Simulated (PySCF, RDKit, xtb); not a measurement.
# Solving GePH3F+, step by step, part 4 of 4

Given the formula GePH3F+ (charge +1) and nothing else, which arrangement of the atoms is the most stable in the gas at 298.15 K, and what are its properties?

xtb, the unnamed code and PySCF; isolated molecules.

### Step 14. Electronic excitations (TD-B3LYP/def2-SVPD)

An in-house driver calls PySCF's response routines at TD-B3LYP/def2-SVPD; it has no typed input.

Log:

```text
coarse grid: 26544 points
cycle   1  E = -2519.2905332294  dE = -3.970e-01  |g| = 7.169e-01  |ddm| = 2.351e+00
cycle   2  E = -2518.5991170563  dE =  6.914e-01  |g| = 2.100e+00  |ddm| = 2.186e+00
cycle   3  E = -2519.3823598936  dE = -7.832e-01  |g| = 2.182e-01  |ddm| = 1.425e+00
cycle   4  E = -2519.3881262556  dE = -5.766e-03  |g| = 7.500e-02  |ddm| = 2.871e-01
cycle   5  E = -2519.3888645479  dE = -7.383e-04  |g| = 9.876e-03  |ddm| = 4.733e-02
cycle   6  E = -2519.3888866132  dE = -2.207e-05  |g| = 2.664e-03  |ddm| = 1.397e-02
cycle   7  E = -2519.3888886867  dE = -2.074e-06  |g| = 5.869e-04  |ddm| = 5.546e-03
final grid: 52688 points
cycle   8  E = -2519.3888779346  dE = -8.553e-09  |g| = 7.366e-04  |ddm| = 2.918e-03
cycle   9  E = -2519.3888777798  dE =  1.547e-07  |g| = 1.154e-03  |ddm| = 2.759e-03
cycle  10  E = -2519.3888780898  dE = -3.100e-07  |g| = 2.312e-04  |ddm| = 1.361e-03
cycle  11  E = -2519.3888781016  dE = -1.174e-08  |g| = 1.973e-05  |ddm| = 2.811e-04
cycle  12  E = -2519.3888781016  dE = -5.230e-11  |g| = 3.583e-06  |ddm| = 1.837e-05
converged SCF energy = -2519.3888781016

Static polarisability (au): isotropic 53.558, principal 40.591 45.309 74.774

Singlet excitations
state   eV       nm        f      main configurations
  1   3.7795    328.0   0.00568   H->L 0.99
  2   6.3131    196.4   0.26349   H->L+1 0.69, H->L+2 0.26
  3   6.4240    193.0   0.03074   H-1->L 0.92
  4   6.9426    178.6   0.00633   H-3->L 0.60, H-5->L 0.34
  5   7.0081    176.9   0.39067   H->L+2 0.68, H->L+1 0.18, H-2->L 0.09
  6   7.2667    170.6   0.19167   H-2->L 0.81
  7   7.3372    169.0   0.00014   H-5->L 0.62, H-3->L 0.34
  8   7.4622    166.1   0.05726   H-4->L 0.86

Triplet excitations (Tamm-Dancoff, eV): 2.9659 4.6627 5.4708
```

Wall time 3.9 s (2 threads of Arm Neoverse V2, shared host); peak memory 0.38 GiB.

The roots found:

```
excited state  energy (eV)  strength
            1        3.780    0.0057
            2        6.313    0.2635
            3        6.424    0.0307
            4        6.943    0.0063
            5        7.008    0.3907
            6        7.267    0.1917
            7        7.337    0.0001
            8        7.462    0.0573
```

### Step 15. NMR shieldings (GIAO PBE0/pcSseg-1)

An in-house driver calls PySCF's response routines at GIAO PBE0/pcSseg-1; it has no typed input.

Log:

```text
coarse grid: 26544 points
cycle   1  E = -2518.8980775474  dE = -4.688e-01  |g| = 1.042e+00  |ddm| = 2.174e+00
cycle   2  E = -2518.3239604021  dE =  5.741e-01  |g| = 2.099e+00  |ddm| = 1.845e+00
cycle   3  E = -2518.9952547542  dE = -6.713e-01  |g| = 4.211e-01  |ddm| = 1.219e+00
cycle   4  E = -2519.0200916835  dE = -2.484e-02  |g| = 7.420e-02  |ddm| = 2.557e-01
cycle   5  E = -2519.0205429331  dE = -4.512e-04  |g| = 1.250e-02  |ddm| = 4.620e-02
cycle   6  E = -2519.0205703662  dE = -2.743e-05  |g| = 3.893e-03  |ddm| = 1.304e-02
cycle   7  E = -2519.0205742119  dE = -3.846e-06  |g| = 5.990e-04  |ddm| = 5.328e-03
final grid: 52688 points
cycle   8  E = -2519.0205654640  dE = -4.281e-08  |g| = 5.750e-04  |ddm| = 1.591e-03
cycle   9  E = -2519.0205654646  dE = -6.557e-10  |g| = 5.717e-04  |ddm| = 1.541e-03
cycle  10  E = -2519.0205655578  dE = -9.315e-08  |g| = 7.524e-05  |ddm| = 7.814e-04
cycle  11  E = -2519.0205655585  dE = -7.085e-10  |g| = 2.072e-05  |ddm| = 4.062e-05
converged SCF energy = -2519.0205655585

GIAO shielding tensors (ppm)
atom      isotropic    diamagn.    paramagn.     s11        s22        s33       span
  0 F        6.568     476.596    -470.028   -373.795    110.183    283.315    657.109
  1 Ge    1180.605    2750.909   -1570.304    628.244   1211.300   1702.271   1074.028
  2 P      479.739     967.157    -487.418    466.232    467.266    505.719     39.487
  3 H       26.311      27.807      -1.497     22.406     23.240     33.286     10.880
  4 H       26.319      27.217      -0.898     22.438     23.216     33.304     10.866
  5 H       26.300      25.992       0.308     22.574     22.780     33.545     10.971
```

It took 2.8 s on 2 threads of Arm Neoverse V2, shared host; peak memory 0.37 GiB.

Isotropic shieldings, averaged over atoms that the bond graph makes equivalent (absolute, not shifts):

```
     atoms  shielding (ppm)
        F1              6.6
       Ge2           1180.6
        P3            479.7
H4, H5, H6            26.31
```

### Step 16. One electron fewer at the same geometry (PBE0/def2-TZVPD)

The input, geometry.xyz:

```xyz
6
FGeH3P
F     -1.884152    -0.426237     0.622938
Ge    -2.169154    -1.156440    -0.919676
P      0.085718     0.032425    -1.727935
H      1.193730    -0.304670    -0.913919
H      0.029646     1.441386    -1.601748
H      0.575533    -0.157137    -3.041471
```

The input, job.py:

```python
from pyscf import gto, dft

system = gto.M(
    atom='geometry.xyz',
    basis='def2-tzvpd',
    charge=2,
    max_memory=3720,
    spin=1,
    verbose=3,
)

mf = dft.UKS(system, xc='pbe0')
mf = mf.density_fit(auxbasis='def2-universal-jkfit')
mf.grids.level = 3
mf.max_cycle = 100
mf.conv_tol = 1e-09
mf.kernel()
if not mf.converged:
    mf = mf.newton().run(mf.mo_coeff, mf.mo_occ)
for _ in range(3):
    mo, _, stable, _ = mf.stability(return_status=True)
    if stable:
        break
    mf.kernel(mf.make_rdm1(mo, mf.mo_occ))

energy = mf.e_tot
print(f'total energy: {energy:.8f} hartree')
```

Run with:

```console
$ OMP_NUM_THREADS=2 python job.py
```

Log:

```text
WARN: HOMO -0.27253127727635 >= LUMO -0.272531277276343

converged SCF energy = -2518.74470082  <S^2> = 0.76263114  2S+1 = 2.0125915
<class 'pyscf.df.df_jk.DFUKS'> wavefunction is stable in the internal stability analysis
total energy: -2518.74470082 hartree
```

Run time: 3.3 min. Hardware: 2 threads of Arm Neoverse V2, shared host; peak memory 0.69 GiB.

### Step 17. One electron more at the same geometry (PBE0/def2-TZVPD)

The input, run.py:

```python
from pyscf import gto, dft

molecule = gto.Mole()
molecule.atom = '''
F   -1.884152  -0.426237   0.622938
Ge  -2.169154  -1.156440  -0.919676
P    0.085718   0.032425  -1.727935
H    1.193730  -0.304670  -0.913919
H    0.029646   1.441386  -1.601748
H    0.575533  -0.157137  -3.041471
'''
molecule.spin = 1
molecule.max_memory = 3720
molecule.verbose = 3
molecule.basis = 'def2-tzvpd'
molecule.build()

mf = dft.UKS(molecule, xc='pbe0')
mf = mf.density_fit(auxbasis='def2-universal-jkfit')
mf.max_cycle = 100
mf.grids.level = 3
mf.conv_tol = 1e-09
mf.kernel()
if not mf.converged:
    mf = mf.newton().run(mf.mo_coeff, mf.mo_occ)
for _ in range(3):
    mo, _, stable, _ = mf.stability(return_status=True)
    if stable:
        break
    mf.kernel(mf.make_rdm1(mo, mf.mo_occ))

e_final = mf.e_tot
print(f'total energy: {e_final:.8f} hartree')
```

Run with:

```console
$ OMP_NUM_THREADS=2 python run.py
```

Log:

```text
WARN: HOMO -0.113173107822064 >= LUMO -0.113173107822071

converged SCF energy = -2519.5614728914  <S^2> = 0.75481088  2S+1 = 2.0048051
<class 'pyscf.df.df_jk.DFUKS'> wavefunction is stable in the internal stability analysis
total energy: -2519.56147289 hartree
```

Wall time 3.1 min (2 threads of Arm Neoverse V2, shared host); peak memory 0.69 GiB.

### Step 18. The triplet at the same geometry (PBE0/def2-TZVPD)

The input, input.xyz:

```xyz
6

F     -1.884152    -0.426237     0.622938
Ge    -2.169154    -1.156440    -0.919676
P      0.085718     0.032425    -1.727935
H      1.193730    -0.304670    -0.913919
H      0.029646     1.441386    -1.601748
H      0.575533    -0.157137    -3.041471
```

The input, input.py:

```python
from pyscf import gto, dft

molecule = gto.Mole()
molecule.atom = 'input.xyz'
molecule.max_memory = 3720
molecule.basis = 'def2-tzvpd'
molecule.spin = 2
molecule.charge = 1
molecule.verbose = 3
molecule.build()

ks = dft.UKS(molecule)
ks.xc = 'pbe0'
ks = ks.density_fit(auxbasis='def2-universal-jkfit')
ks.conv_tol = 1e-09
ks.max_cycle = 100
ks.grids.level = 3
ks.kernel()
if not ks.converged:
    ks = ks.newton().run(ks.mo_coeff, ks.mo_occ)
for _ in range(3):
    mo, _, stable, _ = ks.stability(return_status=True)
    if stable:
        break
    ks.kernel(ks.make_rdm1(mo, ks.mo_occ))

e_final = ks.e_tot
print('E = %.10f Eh' % e_final)
```

Run with:

```console
$ OMP_NUM_THREADS=2 python input.py
```

Log:

```text
WARN: HOMO -0.113173107822064 >= LUMO -0.27253127727635

WARN: HOMO -0.385881832593874 >= LUMO -0.434827822296427

WARN: HOMO -0.401453923501627 >= LUMO -0.460350521812728

WARN: HOMO -0.387916552842043 >= LUMO -0.435130114423799

WARN: HOMO -0.389694247496244 >= LUMO -0.423893004254552

WARN: HOMO -0.390211175599042 >= LUMO -0.422823505700194

WARN: HOMO -0.391382784544348 >= LUMO -0.421902283508516

WARN: HOMO -0.39162982542566 >= LUMO -0.421567361321394

WARN: HOMO -0.392080746200733 >= LUMO -0.421470190465513

WARN: HOMO -0.39217743948128 >= LUMO -0.421480390077939

WARN: HOMO -0.392194043387867 >= LUMO -0.421490205185776

WARN: HOMO -0.392201971955281 >= LUMO -0.421503663340523

WARN: HOMO -0.392204243934373 >= LUMO -0.421504629206076

WARN: HOMO -0.392204644256964 >= LUMO -0.421504675861165

converged SCF energy = -2519.21416522981  <S^2> = 2.0072536  2S+1 = 3.0048318
<class 'pyscf.df.df_jk.DFUKS'> wavefunction is stable in the internal stability analysis
E = -2519.2141652298 Eh
```

It took 2.8 min on 2 threads of Arm Neoverse V2, shared host; peak memory 0.69 GiB.

### Step 19. Stability of the closed-shell solution (PBE0/def2-SVP)

Changes to geometry.xyz since step 16:

```diff
@@ -1,3 +1,3 @@
 6
-FGeH3P
+
 F     -1.884152    -0.426237     0.622938
```

The input, calc.py:

```python
from pyscf import gto, dft

molecule = gto.M(
    atom='geometry.xyz',
    verbose=3,
    charge=1,
    basis='def2-svp',
    max_memory=3720,
)

myscf = dft.RKS(molecule)
myscf.xc = 'pbe0'
myscf = myscf.density_fit(auxbasis='def2-universal-jkfit')
myscf.grids.level = 3
myscf.max_cycle = 100
myscf.kernel()
if not myscf.converged:
    myscf = myscf.newton().run(myscf.mo_coeff, myscf.mo_occ)

e_final = myscf.e_tot
print('E(%s) = %.9f' % ('PBE0', e_final))
mo_i, mo_e, stable_i, stable_e = myscf.stability(internal=True, external=True, return_status=True)
print('stable: internal', stable_i, 'external', stable_e)
```

Run with:

```console
$ OMP_NUM_THREADS=2 python calc.py
```

Log:

```text
converged SCF energy = -2518.81529935607
E(PBE0) = -2518.815299356
<class 'pyscf.df.df_jk.DFRKS'> wavefunction is stable in the internal stability analysis
<class 'pyscf.df.df_jk.DFRKS'> wavefunction is stable in the real -> complex stability analysis
<class 'pyscf.df.df_jk.DFRKS'> wavefunction is stable in the RHF/RKS -> UHF/UKS stability analysis
stable: internal True external True
```

Wall time 33 s (2 threads of Arm Neoverse V2, shared host); peak memory 0.45 GiB.

### Step 20. Summary of results

What follows sums up all 4 parts.

```
                                           quantity                                                                                                                  value
                             lowest structure found                                                                                                [F][Ge][P@H3+], singlet
                                      next finalist                                                                    [F][GeH][PH2] ‡, singlet, 17.5 kcal/mol higher in G
          share at equilibrium, among the finalists                                                                                                                100.0 %
                                             funnel  25 starts, 13 minima at GFN2-xTB from these starts (16 with those found later), 8 screening runs, 3 relaxed, 2 ranked
             lowest excitation (TD-B3LYP/def2-SVPD)                                                                                                    3.78 eV (f = 0.006)
       strongest of the states computed, same level                                                                                                    7.01 eV (f = 0.391)
lowest triplet excitation, same level, Tamm-Dancoff                                                                                                                2.97 eV
```

What this shows: The lowest structure found is `[F][Ge][P@H3+]`. The margin of 17.5 kcal/mol over the next finalist is beyond the usual error of the last level; it says nothing of structures that weren't ranked. GFN2-xTB, HF/STO-3G, r2SCAN-D4/def2-SVP, B3LYP-D3(BJ)/def2-SVP, HF/def2-SVP and MP2/def2-SVP already put its bonding pattern lowest among the structures in one piece. The search is not exhaustive (a finite list of starts, one conformer a finalist), so a lower isomer can't be ruled out. Patterns outside the rules of the enumeration were met only by chance.

‡ marks the bonded skeleton alone, with all bonds drawn single: no Lewis structure was assigned that passes a check against the bond lengths.
